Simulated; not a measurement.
Consider vertical spin-state energies of C3H7AlS, SMILES C=CS[CH2][AlH2] (the Python package of the program (0.2.0)).

Script `spin.py`:
```python
"""Gap between spin states of C3H7AlS at one geometry."""

import logging
import sys
import warnings

import dft as az
from ase import Atoms

logging.basicConfig(stream=sys.stdout, format="[%(levelname)s] %(message)s")
log = logging.getLogger("calc")
log.setLevel(logging.INFO)


def main() -> None:
    warnings.simplefilter("ignore", az.DeckWarning)

    atoms = Atoms(["C", "C", "S", "C", "Al", "H", "H", "H", "H", "H", "H", "H"], positions=[
        [-1.4902, -0.445, 1.9629],
        [-0.7498, 0.5817, 1.5279],
        [0.8404, 0.2272, 0.8285],
        [0.3314, 0.1497, -0.8705],
        [1.7819, -0.2578, -2.1052],
        [-2.5144, -0.1565, 2.3666],
        [-1.1939, -1.4333, 1.8858],
        [-1.0358, 1.6332, 1.5993],
        [-0.1932, 1.1259, -1.1162],
        [-0.4916, -0.6715, -0.9384],
        [1.7542, -1.571, -2.9636],
        [3.0379, 0.7622, -2.1433],
    ])
    mol = az.Crystal.molecule_from_ase(atoms)

    base = mol.calculation().basis(gaussian="6-31G*").functional("r2SCAN", dispersion="d4")
    found = {}
    for unpaired in [0, 2]:
        summary = base.spin("collinear", total=unpaired).run().report
        s = unpaired / 2
        found[unpaired] = summary["free_energy_ev"]
        log.info(f"2S+1 = {unpaired + 1}: E = {found[unpaired]:.5f} eV, <S^2> = {abs(summary['mean_field']['state']['spin_squared']):.3f} (pure state {s * (s + 1):.2f})")
    lowest = min(found, key=found.get)
    for unpaired, e in found.items():
        log.info(f"multiplicity {unpaired + 1}: {23.060548 * (e - found[lowest]):.1f} kcal/mol above the lowest")


if __name__ == "__main__":
    main()
```

Which spin state is lowest at this geometry, and how far above lie the others?

In order: multiplicity 1 (+0.00 eV) and multiplicity 3 (+3.80 eV), all at the one geometry.

What the script printed:

```console
$ python spin.py
[INFO] 2S+1 = 1: E = -20651.18074 eV, <S^2> = 0.000 (pure state 0.00)
[INFO] 2S+1 = 3: E = -20647.38174 eV, <S^2> = 2.007 (pure state 2.00)
[INFO] multiplicity 1: 0.0 kcal/mol above the lowest
[INFO] multiplicity 3: 87.6 kcal/mol above the lowest
```

Reading the output:
- Total energies depend on the basis set; only differences at equal settings carry meaning.
- The geometry is a force-field or estimated start, not a minimum of this method, and the basis set is short of its limit. All parts are taken at fixed geometry, without zero-point energy.
- The whole script took 60 s on 1 thread of Arm Neoverse V2 (shared host), peak memory 0.37 GiB.
